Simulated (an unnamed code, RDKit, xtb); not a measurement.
# C5H9NS: which of the isomers drawn lies lowest?, part 2 of 2

Which of a sample of isomers of C5H9NS is the most stable in the gas at 298.15 K, and what are its properties? The sample is small against all isomers, and the most stable one of this formula need not be in it.

xtb, the unnamed code and PySCF; isolated molecules. The steps go on from the part before.

### 9 Energies at the top level

Each finalist gets a single point at CCSD(T)/def2-SVP + MP2/def2-TZVPP - MP2/def2-SVP.

c995a, CCSD(T)/def2-SVP:

input.yaml reads:

```yaml
basis:
  gaussian:
    orbitals: def2-SVP
crystal:
  periodic: [false, false, false]
  atoms:
    - symbol: C
      position_ang: [-2.445263, -0.673792, 1.173181]
    - symbol: C
      position_ang: [-1.707070, -1.938995, 1.542770]
    - symbol: C
      position_ang: [-0.210253, -1.900524, 1.265773]
    - symbol: C
      position_ang: [0.377534, -0.607030, 1.806593]
    - symbol: C
      position_ang: [-0.270624, 0.578409, 1.117770]
    - symbol: "N"
      position_ang: [-1.714632, 0.450355, 1.081246]
    - symbol: S
      position_ang: [-4.084996, -0.659633, 0.952253]
    - symbol: H
      position_ang: [-1.887189, -2.095102, 2.621290]
    - symbol: H
      position_ang: [-2.208398, -2.773434, 1.034780]
    - symbol: H
      position_ang: [-0.026321, -1.963568, 0.178840]
    - symbol: H
      position_ang: [0.278853, -2.776495, 1.718139]
    - symbol: H
      position_ang: [1.466592, -0.559862, 1.655645]
    - symbol: H
      position_ang: [0.199302, -0.547423, 2.894079]
    - symbol: H
      position_ang: [0.119838, 0.666780, 0.085410]
    - symbol: H
      position_ang: [-0.016807, 1.518329, 1.633308]
    - symbol: H
      position_ang: [-2.257613, 1.270533, 0.827810]
correlation:
  method: ccsd_t
  frozen_orbitals: {H: 0, "N": 1, S: 5, C: 1}
```

Command:

```console
$ dft run input.yaml --threads 4 --pin off --max-ram 7830MiB --events-out events.jsonl --progress --plain --runs-dir runs
```

The program printed (excerpt; [...] marks lines left out):

```text
Warning: RAYON_NUM_THREADS=4 ignored (pool sized by the plan → 4); use --threads N
Functional definition: HF
  name "HF"
[...]
1501 factors; integrals over basis functions are off by at most 1.3e-3 eV
[...]
mean field -17585.62101686 eV, -646.2596524074 hartree, gradient 2.3e-6 eV, S^2 0.000000; 0 other end points of the search recorded, 0 dependent functions left out
11 core orbitals not correlated: weight in the atoms' cores, before any rotation towards them, 1.000 or more for the frozen orbitals, at most 0.000 for the correlated occupied ones
reference -17585.62101686 eV, -646.2596524074 hartree; 20, 20 occupied and 116, 116 virtual orbitals, 1501 factors
second order -26.72575998 eV of doubles, -0.00000000 eV of singles
cycle   1  -27.64868938 eV  change   -9.2e-1 eV  update   1.3e-1
[...]
cycle  10  -28.55357437 eV  change    2.2e-5 eV  update   3.3e-5
perturbative correction -1.02989387 eV, -0.0378479015 hartree
Total energy: -17615.20448509 eV, -647.3468248126 hartree
```

Run time: 28 s. Hardware: 4 threads of Arm Neoverse V2, shared host; peak memory 1.3 GiB.

### 10 c995a at MP2/def2-TZVPP

input.yaml reads:

```yaml
crystal:
  periodic: [false, false, false]
  atoms:
    - {symbol: C, position_ang: [-2.445263, -0.673792, 1.173181]}
    - {symbol: C, position_ang: [-1.707070, -1.938995, 1.542770]}
    - {symbol: C, position_ang: [-0.210253, -1.900524, 1.265773]}
    - {symbol: C, position_ang: [0.377534, -0.607030, 1.806593]}
    - {symbol: C, position_ang: [-0.270624, 0.578409, 1.117770]}
    - {symbol: "N", position_ang: [-1.714632, 0.450355, 1.081246]}
    - {symbol: S, position_ang: [-4.084996, -0.659633, 0.952253]}
    - {symbol: H, position_ang: [-1.887189, -2.095102, 2.621290]}
    - {symbol: H, position_ang: [-2.208398, -2.773434, 1.034780]}
    - {symbol: H, position_ang: [-0.026321, -1.963568, 0.178840]}
    - {symbol: H, position_ang: [0.278853, -2.776495, 1.718139]}
    - {symbol: H, position_ang: [1.466592, -0.559862, 1.655645]}
    - {symbol: H, position_ang: [0.199302, -0.547423, 2.894079]}
    - {symbol: H, position_ang: [0.119838, 0.666780, 0.085410]}
    - {symbol: H, position_ang: [-0.016807, 1.518329, 1.633308]}
    - {symbol: H, position_ang: [-2.257613, 1.270533, 0.827810]}
basis:
  gaussian: {orbitals: def2-TZVPP}
correlation: {method: mp2, frozen_orbitals: {H: 0, "N": 1, S: 5, C: 1}}
```

Command:

```console
$ dft run input.yaml --threads 4 --pin off --max-ram 7830MiB --events-out events.jsonl --progress --plain --runs-dir runs
```

The program printed:

```text
Warning: RAYON_NUM_THREADS=4 ignored (pool sized by the plan → 4); use --threads N
Functional definition: HF
  name "HF"
  exchange = exact_x
  correlation = 0
2088 factors; integrals over basis functions are off by at most 1.1e-3 eV
mean field evaluation 1: about -17591.9097 eV, gradient 3.9e1 eV
mean field evaluation 2: about -17592.2810 eV, gradient 3.9e1 eV
mean field evaluation 4: about -17596.6916 eV, gradient 5.5e0 eV
mean field evaluation 8: about -17596.7883 eV, gradient 4.4e-1 eV
mean field evaluation 16: about -17596.7893 eV, gradient 1.7e-6 eV
mean field -17596.78933018 eV, -646.6700803518 hartree, gradient 1.7e-6 eV, S^2 0.000000; 0 other end points of the search recorded, 0 dependent functions left out
11 core orbitals not correlated: weight in the atoms' cores, before any rotation towards them, 1.000 or more for the frozen orbitals, at most 0.000 for the correlated occupied ones
reference -17596.78933018 eV, -646.6700803518 hartree; 20, 20 occupied and 323, 323 virtual orbitals, 2088 factors
second order -33.02327312 eV of doubles, -0.00000000 eV of singles
Total energy: -17629.81260329 eV, -647.8836632549 hartree
```

Wall time 9 s (4 threads of Arm Neoverse V2, shared host); peak memory 1.4 GiB.

### 11 c205a at CCSD(T)/def2-SVP

input.yaml reads:

```yaml
crystal:
  periodic: [false, false, false]
  atoms:
    - symbol: C
      position_ang: [-2.344841, -1.379932, 1.775876]
    - symbol: C
      position_ang: [-0.944916, -0.861432, 1.502049]
    - symbol: C
      position_ang: [0.093077, -1.462616, 2.431918]
    - symbol: C
      position_ang: [-0.833486, 0.678247, 1.280512]
    - symbol: C
      position_ang: [-0.549986, -0.969764, 0.018775]
    - symbol: N
      position_ang: [-0.474719, 0.369217, -0.092721]
    - symbol: S
      position_ang: [-0.314482, -2.208275, -1.011933]
    - symbol: H
      position_ang: [-2.643160, -1.179900, 2.817105]
    - symbol: H
      position_ang: [-2.374314, -2.466496, 1.604549]
    - symbol: H
      position_ang: [-3.083462, -0.915547, 1.105201]
    - symbol: H
      position_ang: [1.096003, -1.057139, 2.230070]
    - symbol: H
      position_ang: [0.135928, -2.551600, 2.279833]
    - symbol: H
      position_ang: [-0.158908, -1.264418, 3.485668]
    - symbol: H
      position_ang: [-1.776569, 1.238716, 1.387813]
    - symbol: H
      position_ang: [-0.037611, 1.179706, 1.855122]
    - symbol: H
      position_ang: [-0.239768, 0.942551, -0.896495]
basis:
  gaussian:
    orbitals: def2-SVP
correlation:
  method: ccsd_t
  frozen_orbitals: {H: 0, "N": 1, S: 5, C: 1}
```

Command:

```console
$ dft run input.yaml --threads 4 --pin off --max-ram 7830MiB --events-out events.jsonl --progress --plain --runs-dir runs
```

The program printed (excerpt; [...] marks lines left out):

```text
Warning: RAYON_NUM_THREADS=4 ignored (pool sized by the plan → 4); use --threads N
Functional definition: HF
  name "HF"
[...]
1503 factors; integrals over basis functions are off by at most 1.5e-3 eV
[...]
mean field -17584.78764804 eV, -646.2290266683 hartree, gradient 1.3e-6 eV, S^2 0.000000; 0 other end points of the search recorded, 0 dependent functions left out
11 core orbitals not correlated: weight in the atoms' cores, before any rotation towards them, 1.000 or more for the frozen orbitals, at most 0.000 for the correlated occupied ones
reference -17584.78764804 eV, -646.2290266683 hartree; 20, 20 occupied and 116, 116 virtual orbitals, 1503 factors
second order -26.89228275 eV of doubles, -0.00000000 eV of singles
cycle   1  -27.73083615 eV  change   -8.4e-1 eV  update   1.3e-1
[...]
cycle  10  -28.66187780 eV  change    2.0e-5 eV  update   2.3e-5
perturbative correction -1.06082605 eV, -0.0389846382 hartree
Total energy: -17614.51035189 eV, -647.3213158881 hartree
```

Wall time 28 s (4 threads of Arm Neoverse V2, shared host); peak memory 1.3 GiB.

### 12 The ranking

Energies in kcal/mol from c995a; G adds the thermal terms to the CCSD(T)/def2-SVP + MP2/def2-TZVPP - MP2/def2-SVP energy. The columns left of the relaxed level are at the tight-binding geometries.

| label | SMILES | spin | GFN2-xTB | HF/STO-3G | r2SCAN-D4/def2-SVP | PBE0-D3(BJ)/def2-SVP | HF/def2-SVP | MP2/def2-SVP | CCSD(T)/def2-SVP + MP2/def2-TZVPP - MP2/def2-SVP | G | share at equilibrium | T1 |
| --- | --- | --- | --- | --- | --- | --- | --- | --- | --- | --- | --- | --- |
| c995a | S=C1CCCCN1 | singlet | 0.0 | 0.0 | 0.0 | 0.0 | 0.0 | 0.0 | 0.0 | 0.0 | 100.0 % | 0.015 |
| c487a | C=C(C)CC(N)=S | singlet | 29.6 | 47.2 | 16.7 | 18.4 | 14.1 | 15.2 | 11.4 | 6.7 | < 0.1 % | 0.015 |
| c205a | CC1(C)CNC1=S | singlet | 17.3 | 19.9 | 17.7 | 18.0 | 19.2 | 15.4 | 16.1 | 13.5 | < 0.1 % | 0.014 |

Lowest found: c995a, `S=C1CCCCN1`, a singlet. Bond lengths: C1–C2 1.511 Å, C2–C3 1.523 Å, C3–C4 1.520 Å, C4–C5 1.517 Å, C1–N6 1.344 Å, C5–N6 1.450 Å, C1–S7 1.655 Å, C2–H8 1.105 Å, C2–H9 1.098 Å, C3–H10 1.104 Å, C3–H11 1.101 Å, C4–H12 1.100 Å, C4–H13 1.104 Å, C5–H14 1.107 Å, C5–H15 1.102 Å, N6–H16 1.016 Å. Some angles: C1–C2–C3 114.5°, C2–C1–N6 116.8°, C2–C1–S7 121.6°, N6–C1–S7 121.5°, C2–C3–C4 109.7°, C3–C4–C5 109.8°, C4–C5–N6 111.6°, C1–N6–C5 127.8°, C1–C2–H8 106.1°, C1–C2–H9 107.5°.

```xyz
16

C    -2.4453   -0.6738    1.1732
C    -1.7071   -1.9390    1.5428
C    -0.2103   -1.9005    1.2658
C     0.3775   -0.6070    1.8066
C    -0.2706    0.5784    1.1178
N    -1.7146    0.4504    1.0812
S    -4.0850   -0.6596    0.9523
H    -1.8872   -2.0951    2.6213
H    -2.2084   -2.7734    1.0348
H    -0.0263   -1.9636    0.1788
H     0.2789   -2.7765    1.7181
H     1.4666   -0.5599    1.6556
H     0.1993   -0.5474    2.8941
H     0.1198    0.6668    0.0854
H    -0.0168    1.5183    1.6333
H    -2.2576    1.2705    0.8278
```

### 13 Summary of results

What follows sums up all 2 parts.

| quantity | value |
| --- | --- |
| lowest structure found | S=C1CCCCN1, singlet |
| next finalist | C=C(C)CC(N)=S, singlet, 6.7 kcal/mol higher in G |
| share at equilibrium, among the finalists | 100.0 % |
| funnel | 37 starts, 36 minima at GFN2-xTB, 12 screening runs, 3 relaxed, 3 ranked |

**Reading.** `S=C1CCCCN1` comes out lowest. The margin of 6.7 kcal/mol over the next finalist is beyond the usual error of the last level; it says nothing of structures that weren't ranked. GFN2-xTB, r2SCAN-D4/def2-SVP, PBE0-D3(BJ)/def2-SVP, HF/def2-SVP and MP2/def2-SVP already put its bonding pattern lowest among the structures in one piece; HF/STO-3G favours the singlet CS[C@@H]1CC=NC1 (c452a, not a finalist). The search is not exhaustive (a finite list of starts, one conformer a finalist), so a lower isomer can't be ruled out. Only 14 drawn patterns were tried, so whole families of isomers are missing, and the result ranks this sample alone.
